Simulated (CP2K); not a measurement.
# TiHSeCl2F (SMILES [F][Ti]([Cl])([Cl])[SeH]): GFN2-xTB

Aim: the energy difference between two shapes of TiHSeCl2F at GFN2-xTB, from 2 runs. 

Program for the calculation: CP2K 2026.2.

3 further runs of the same task are left out: 2 that didn't finish, 1 set aside as unsound or not needed.

### Step 1. Starting point

The species is TiHSeCl2F (6 atoms), meant as a singlet with charge 0. SMILES: `[F][Ti]([Cl])([Cl])[SeH]`. Geometry: a rough force-field guess. This is one conformer, not always the lowest.

Bond lengths: F1–Ti2 1.959 Å, Ti2–Cl3 2.325 Å, Ti2–Cl4 2.258 Å, Ti2–Se5 2.539 Å, Se5–H6 1.523 Å. Angles: F1–Ti2–Cl3 108.5°, F1–Ti2–Cl4 110.5°, F1–Ti2–Se5 110.7°, Cl3–Ti2–Cl4 108.4°, Cl3–Ti2–Se5 109.0°, Cl4–Ti2–Se5 109.7°, Ti2–Se5–H6 91.4°.

### Step 2. A single-point energy at GFN2-xTB

The input, molecule.xyz:

```xyz
6

F      0.776000    -0.953200     2.109700
Ti     0.138300    -0.462400     0.324000
Cl     1.479500    -1.518600    -1.254700
Cl    -1.991200    -1.152700     0.027300
Se     0.278100     2.049700    -0.019100
H     -0.638600     1.973100    -1.233300
```

The input, calc.inp:

```
&GLOBAL
   PROJECT calc
   RUN_TYPE ENERGY
   PRINT_LEVEL MEDIUM
&END GLOBAL

&FORCE_EVAL
   METHOD QUICKSTEP
   &DFT
      CHARGE 0
      MULTIPLICITY 1
      &QS
         METHOD XTB
         EPS_DEFAULT 1.0E-10
         &XTB
            GFN_TYPE TBLITE
            &TBLITE
               METHOD GFN2
            &END TBLITE
            CHECK_ATOMIC_CHARGES F
         &END XTB
      &END QS
      &POISSON
         PERIODIC NONE
         POISSON_SOLVER ANALYTIC
      &END POISSON
      &SCF
         SCF_GUESS ATOMIC
         EPS_SCF 1.0E-06
         MAX_SCF 150
         ADDED_MOS 2
         &DIAGONALIZATION
            ALGORITHM STANDARD
         &END DIAGONALIZATION
         &MIXING
            METHOD DIRECT_P_MIXING
            ALPHA 0.4
         &END MIXING
         &SMEAR ON
            METHOD FERMI_DIRAC
            ELECTRONIC_TEMPERATURE [K] 300
         &END SMEAR
      &END SCF
      &PRINT
         &MOMENTS
            PERIODIC F
            REFERENCE COM
            MAX_MOMENT 1
         &END MOMENTS
         &MO ON
            ENERGIES T
            OCCUPATION_NUMBERS T
            NDIGITS 6
            &EACH
               QS_SCF 0
            &END EACH
            ADD_LAST NUMERIC
         &END MO
         &HIRSHFELD OFF
         &END HIRSHFELD
      &END PRINT
   &END DFT
   ! structure
   &SUBSYS
      &CELL
         ABC [angstrom] 15.5 15.6 15.4
         PERIODIC NONE
      &END CELL
      &TOPOLOGY
         COORD_FILE_NAME molecule.xyz
         COORD_FILE_FORMAT XYZ
         &CENTER_COORDINATES
         &END CENTER_COORDINATES
      &END TOPOLOGY
   &END SUBSYS
&END FORCE_EVAL
```

The run is started by

```bash
$ OMP_NUM_THREADS=1 cp2k.psmp -i calc.inp -o calc.out
```

Output:

```text
CP2K| version string:                                       CP2K version 2026.2
[...]
 GLOBAL| Method name                                                        CP2K
[...]
 GLOBAL| Run type                                                         ENERGY
[...]
                             - Atoms:                                          6
[...]
                             - Spherical basis functions:                     41
[...]
 Number of electrons:                                                         32
[...]
  *** SCF run converged in    28 steps ***
[...]
  Fermi energy:                                                -0.32162663354809
[...]
 TB_DIPOLE| Moment [Debye]         -1.08564204       2.99947144      -1.83768781
 TB_DIPOLE| Derivative [a.u.]       0.00000000       0.00000000       0.00000000
[...]
 ENERGY| Total FORCE_EVAL ( QS ) energy [hartree]            -19.150410974766853
[...]
```

It took 1.2 s on 1 thread of Intel Xeon Platinum 8488C (Sapphire Rapids), shared host; peak memory 0.19 GiB.

### Step 3. The distorted shape, same level

The input, molecule.xyz:

```xyz
6

F      0.768701    -0.948116     2.108190
Ti     0.129151    -0.416963     0.302067
Cl     1.482675    -1.490029    -1.284348
Cl    -2.000854    -1.157880     0.039211
Se     0.298818     2.041693    -0.017790
H     -0.655766     1.961117    -1.233436
```

The input, calc.inp:

```
&GLOBAL
    PROJECT calc
    RUN_TYPE ENERGY
    PRINT_LEVEL MEDIUM
&END GLOBAL

&FORCE_EVAL
    METHOD QS
    &DFT
        ! Quickstep
        &QS
            METHOD XTB
            EPS_DEFAULT 1.0E-10
            &XTB
                GFN_TYPE TBLITE
                &TBLITE
                    METHOD GFN2
                &END TBLITE
                CHECK_ATOMIC_CHARGES F
            &END XTB
        &END QS
        ! cluster boundary conditions
        &POISSON
            PERIODIC NONE
            POISSON_SOLVER ANALYTIC
        &END POISSON
        ! self-consistent field
        &SCF
            SCF_GUESS ATOMIC
            EPS_SCF 1.0E-06
            MAX_SCF 150
            ADDED_MOS 2
            &DIAGONALIZATION
                ALGORITHM STANDARD
            &END DIAGONALIZATION
            &MIXING
                METHOD DIRECT_P_MIXING
                ALPHA 0.4
            &END MIXING
            &SMEAR ON
                METHOD FERMI_DIRAC
                ELECTRONIC_TEMPERATURE [K] 300
            &END SMEAR
        &END SCF
        ! extra output
        &PRINT
            &MOMENTS
                PERIODIC F
                REFERENCE COM
                MAX_MOMENT 1
            &END MOMENTS
            &MO ON
                ENERGIES T
                OCCUPATION_NUMBERS T
                NDIGITS 6
                &EACH
                    QS_SCF 0
                &END EACH
                ADD_LAST NUMERIC
            &END MO
            &HIRSHFELD OFF
            &END HIRSHFELD
        &END PRINT
    &END DFT
    ! structure
    &SUBSYS
        &CELL
            ABC 15.5 15.5 15.4
            PERIODIC NONE
        &END CELL
        &TOPOLOGY
            COORD_FILE_NAME molecule.xyz
            COORD_FILE_FORMAT XYZ
            &CENTER_COORDINATES
            &END CENTER_COORDINATES
        &END TOPOLOGY
    &END SUBSYS
&END FORCE_EVAL
```

The run is started by

```bash
$ OMP_NUM_THREADS=1 cp2k.psmp calc.inp > calc.out
```

Output:

```text
CP2K| version string:                                       CP2K version 2026.2
[...]
 GLOBAL| Method name                                                        CP2K
[...]
 GLOBAL| Run type                                                         ENERGY
[...]
                             - Atoms:                                          6
[...]
                             - Spherical basis functions:                     41
[...]
 Number of electrons:                                                         32
[...]
  *** SCF run converged in    32 steps ***
[...]
  Fermi energy:                                                -0.32201966810666
[...]
 TB_DIPOLE| Moment [Debye]         -1.09750305       3.58389099      -1.89235966
 TB_DIPOLE| Derivative [a.u.]       0.00000000       0.00000000       0.00000000
[...]
 ENERGY| Total FORCE_EVAL ( QS ) energy [hartree]            -19.143728607542904
[...]
```

Wall time 1.2 s (1 thread of Intel Xeon Platinum 8488C (Sapphire Rapids), shared host); peak memory 0.19 GiB.

### Step 4. Summary of results

Level: GFN2-xTB.

| quantity | value |
| --- | --- |
| first shape: total energy | -19.15041 Eh |
| first shape: dipole moment (from atomic charges alone) | 3.68 D |
| first shape: HOMO energy | -11.62 eV |
| first shape: LUMO energy | -7.87 eV |
| first shape: HOMO–LUMO gap | 3.75 eV |
| distorted shape: total energy | -19.14373 Eh |
| distorted shape: dipole moment (from atomic charges alone) | 4.20 D |
| distorted shape: HOMO energy | -11.72 eV |
| distorted shape: LUMO energy | -7.88 eV |
| distorted shape: HOMO–LUMO gap | 3.83 eV |
| energy change with the atoms displaced | 0.182 eV |

What this shows: With the atoms displaced the energy rises by 0.18 eV (4.2 kcal/mol). The first shape isn't relaxed at this level, so the change isn't measured from a minimum. The dipole (first shape) comes from point charges on the atoms alone, without atomic dipoles, so it is partial. The dipole (distorted shape) comes from point charges on the atoms alone, without atomic dipoles, so it is partial.
